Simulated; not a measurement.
# OSe: single point in a Gaussian basis in Python

Computed with an electronic-structure code, driven from Python. Level of theory: CAM-B3LYP/cc-pVDZ.

### Step 1. The system

Bond lengths: O1–Se2 1.838 Å.

The script holds or builds the structure itself.

### Step 2. The code

Input file energy_ose.py:

```python
import sys

import dft
import numpy as np

geometry_ang = [
    ("O", [0.9188, 0.0, 0.0]),
    ("Se", [-0.9188, 0.0, 0.0]),
]
ose = dft.Crystal.molecule()
for symbol, xyz in geometry_ang:
    ose = ose.atom(symbol, xyz)

base = (
    ose.calculation()
    .basis(gaussian="cc-pVDZ")
    .functional("cam_b3lyp")
    .spin("collinear", total=2)
    .forces()
)
try:
    data = base.run(threads=1).report
except dft.DftError as error:
    sys.exit(f"{type(error).__name__}: {error}")

print("reference energy %16.6f eV" % data["reference_energy_ev"])
print("total energy     %16.6f eV" % data["free_energy_ev"])
print("occupied orbitals outside the frozen core (up, down):", data["n_occupied"], " frozen:", data["n_frozen"], " virtual:", data["n_virtual"])

symbols = [site.symbol for site in ose.cartesian_sites]
forces = np.array(data["forces_ev_ang"])
print("largest force", round(float(np.linalg.norm(forces, axis=1).max()), 4), "eV/A, rms", round(float(np.sqrt((forces ** 2).mean())), 4))

charges = data["charge_distribution"]
dipole = np.array(charges["dipole_moment_e_ang"]) * 4.803205
print("dipole (D): {:.3f} {:.3f} {:.3f}, length {:.3f}".format(*dipole, np.linalg.norm(dipole)))
print("atom  Mulliken   Lowdin")
for symbol, m, l in zip(symbols, charges["mulliken_charges_e"], charges["lowdin_charges_e"]):
    print(f"{symbol:4s} {m:9.3f} {l:8.3f}")
```

### Step 3. The run

On the command line:

```
> python energy_ose.py
```

Q: Estimate wall time and peak memory on 1 thread of Arm Neoverse V2, shared host.

About 2 s, with a peak of 0.18 GiB.
